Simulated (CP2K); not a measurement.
# CH7BSSi (SMILES BSC[SiH3]) at IPEA1-xTB

What is the energy difference between two shapes of CH7BSSi at IPEA1-xTB? 

The calculation is run with CP2K 2026.2.

2 further runs of the same task are left out: 2 that didn't finish.

**1. The system as given**

CH7BSSi has 11 atoms, charge 0, and is taken as a singlet. SMILES: `BSC[SiH3]`. The coordinates come from a GFN2-xTB relaxation. This is one conformer, not always the lowest.

Bond lengths: B1–S2 1.741 Å, S2–C3 1.837 Å, C3–Si4 1.905 Å, B1–H5 1.167 Å, B1–H6 1.168 Å, C3–H7 1.088 Å, C3–H8 1.087 Å, Si4–H9 1.463 Å, Si4–H10 1.461 Å, Si4–H11 1.464 Å. Some angles: B1–S2–C3 104.2°, S2–C3–Si4 110.7°, S2–B1–H5 116.9°, S2–B1–H6 120.4°, S2–C3–H7 105.5°, S2–C3–H8 107.8°, Si4–C3–H7 111.5°, Si4–C3–H8 112.8°, C3–Si4–H9 109.0°, C3–Si4–H10 108.3°.

**2. A single-point energy at IPEA1-xTB**

molecule.xyz reads:

```xyz
11

B     -0.606030     1.971500     0.673810
S      0.969000     1.255880     0.478990
C      0.658690    -0.551350     0.585870
Si     0.018940    -1.224680    -1.076970
H     -0.664570     3.136360     0.641210
H     -1.543200     1.296770     0.850680
H      1.614480    -0.995270     0.855220
H     -0.036140    -0.720690     1.404030
H     -1.215010    -0.522630    -1.430940
H      1.045480    -0.992510    -2.090270
H     -0.241620    -2.653380    -0.891630
```

mol.inp reads:

```
&GLOBAL
   PROJECT_NAME mol
   RUN_TYPE ENERGY
   PRINT_LEVEL MEDIUM
&END

&FORCE_EVAL
   METHOD QUICKSTEP
   &DFT
      CHARGE 0
      MULTIPLICITY 1
      # Quickstep
      &QS
         METHOD XTB
         EPS_DEFAULT 1.0E-10
         &XTB
            GFN_TYPE TBLITE
            &TBLITE
               METHOD IPEA1
            &END
            CHECK_ATOMIC_CHARGES F
         &END
      &END
      # no periodic images
      &POISSON
         PERIODIC NONE
         POISSON_SOLVER ANALYTIC
      &END
      # SCF settings
      &SCF
         SCF_GUESS ATOMIC
         EPS_SCF 1.0E-07
         MAX_SCF 150
         ADDED_MOS 8
         &DIAGONALIZATION
            ALGORITHM STANDARD
         &END
         &MIXING
            METHOD DIRECT_P_MIXING
            ALPHA 0.4
         &END
         &SMEAR ON
            METHOD FERMI_DIRAC
            ELECTRONIC_TEMPERATURE [K] 300
         &END
      &END
      &PRINT
         &MOMENTS
            PERIODIC F
            REFERENCE COM
            MAX_MOMENT 1
         &END
         &MO ON
            ENERGIES T
            OCCUPATION_NUMBERS T
            NDIGITS 6
            &EACH
               QS_SCF 0
            &END
            ADD_LAST NUMERIC
         &END
         &HIRSHFELD OFF
         &END
      &END
   &END
   # structure
   &SUBSYS
      # vacuum box
      &CELL
         ABC [angstrom] 19.2 21.8 19.5
         PERIODIC NONE
      &END
      &TOPOLOGY
         COORD_FILE_NAME molecule.xyz
         COORD_FILE_FORMAT XYZ
         &CENTER_COORDINATES
         &END
      &END
   &END
&END
```

On the command line:

```sh
OMP_NUM_THREADS=1 cp2k.psmp -i mol.inp > mol.out 2>&1
```

The program printed:

```text
CP2K| version string:                                       CP2K version 2026.2
[...]
 GLOBAL| Method name                                                        CP2K
[...]
 GLOBAL| Run type                                                         ENERGY
[...]
                             - Atoms:                                         11
[...]
                             - Spherical basis functions:                     42
[...]
 Number of electrons:                                                         24
[...]
  *** SCF run converged in    14 steps ***
[...]
  Fermi energy:                                                -0.29577691611496
[...]
 TB_DIPOLE| Moment [Debye]          0.72541826      -1.50427324       0.28466761
 TB_DIPOLE| Derivative [a.u.]       0.00000000       0.00000000       0.00000000
[...]
 ENERGY| Total FORCE_EVAL ( QS ) energy [hartree]            -13.615788176963948
[...]
```

It took 0.28 s on 1 thread of Arm Neoverse V1, shared host.

**3. The distorted shape**

molecule.xyz reads:

```xyz
11

B     -0.654017     2.080311     0.680831
S      0.952443     1.186505     0.519086
C      0.585694    -0.555540     0.502258
Si    -0.032185    -1.281897    -1.050524
H     -0.742468     3.119164     0.689644
H     -1.604974     1.320961     0.835802
H      1.582903    -1.003585     0.876841
H     -0.071075    -0.682979     1.328177
H     -1.242991    -0.499328    -1.414482
H      1.077019    -1.053683    -2.058930
H     -0.204926    -2.570280    -0.845473
```

gas.inp reads:

```
&GLOBAL
    PROJECT_NAME gas
    RUN_TYPE ENERGY
    PRINT_LEVEL MEDIUM
&END GLOBAL

&FORCE_EVAL
    METHOD QUICKSTEP
    &DFT
        ! Quickstep
        &QS
            METHOD XTB
            EPS_DEFAULT 1.0E-10
            &XTB
                GFN_TYPE TBLITE
                &TBLITE
                    METHOD IPEA1
                &END TBLITE
                CHECK_ATOMIC_CHARGES F
            &END XTB
        &END QS
        ! isolated system
        &POISSON
            PERIODIC NONE
            POISSON_SOLVER ANALYTIC
        &END POISSON
        &SCF
            SCF_GUESS ATOMIC
            EPS_SCF 1.0E-07
            MAX_SCF 150
            ADDED_MOS 8
            &DIAGONALIZATION
                ALGORITHM STANDARD
            &END DIAGONALIZATION
            &MIXING
                METHOD DIRECT_P_MIXING
                ALPHA 0.4
            &END MIXING
            &SMEAR ON
                METHOD FERMI_DIRAC
                ELECTRONIC_TEMPERATURE [K] 300
            &END SMEAR
        &END SCF
        ! extra output
        &PRINT
            &MOMENTS
                PERIODIC F
                REFERENCE COM
                MAX_MOMENT 1
            &END MOMENTS
            &MO ON
                ENERGIES T
                OCCUPATION_NUMBERS T
                NDIGITS 6
                &EACH
                    QS_SCF 0
                &END EACH
                ADD_LAST NUMERIC
            &END MO
            &HIRSHFELD OFF
            &END HIRSHFELD
        &END PRINT
    &END DFT
    &SUBSYS
        ! box in angstrom
        &CELL
            ABC 19.2 21.7 19.4
            PERIODIC NONE
        &END CELL
        &TOPOLOGY
            COORD_FILE_NAME molecule.xyz
            COORD_FILE_FORMAT XYZ
            &CENTER_COORDINATES
            &END CENTER_COORDINATES
        &END TOPOLOGY
    &END SUBSYS
&END FORCE_EVAL
```

On the command line:

```sh
OMP_NUM_THREADS=1 cp2k.psmp -i gas.inp > gas.out 2>&1
```

The program printed:

```text
CP2K| version string:                                       CP2K version 2026.2
[...]
 GLOBAL| Method name                                                        CP2K
[...]
 GLOBAL| Run type                                                         ENERGY
[...]
                             - Atoms:                                         11
[...]
                             - Spherical basis functions:                     42
[...]
 Number of electrons:                                                         24
[...]
  *** SCF run converged in    16 steps ***
[...]
  Fermi energy:                                                -0.30582658316407
[...]
 TB_DIPOLE| Moment [Debye]          0.47409625      -1.41295710       0.41782496
 TB_DIPOLE| Derivative [a.u.]       0.00000000       0.00000000       0.00000000
[...]
 ENERGY| Total FORCE_EVAL ( QS ) energy [hartree]            -13.573390819545878
[...]
```

Run time: 0.28 s. Hardware: 1 thread of Arm Neoverse V1, shared host.

**4. Results**

Level: IPEA1-xTB.

| quantity | value |
| --- | --- |
| first shape: total energy | -13.61579 Eh |
| first shape: dipole moment (from atomic charges alone) | 1.69 D |
| first shape: HOMO energy | -12.13 eV |
| first shape: LUMO energy | -7.15 eV |
| first shape: HOMO–LUMO gap | 4.98 eV |
| distorted shape: total energy | -13.57339 Eh |
| distorted shape: dipole moment (from atomic charges alone) | 1.55 D |
| distorted shape: HOMO energy | -11.94 eV |
| distorted shape: LUMO energy | -7.43 eV |
| distorted shape: HOMO–LUMO gap | 4.52 eV |
| energy change with the atoms displaced | 1.154 eV |

In words: With the atoms displaced the energy rises by 1.15 eV (111 kJ/mol). The first shape isn't relaxed at this level, so the change isn't measured from a minimum. The dipole (first shape) comes from point charges on the atoms alone, without atomic dipoles, so it is partial. The dipole (distorted shape) comes from point charges on the atoms alone, without atomic dipoles, so it is partial.
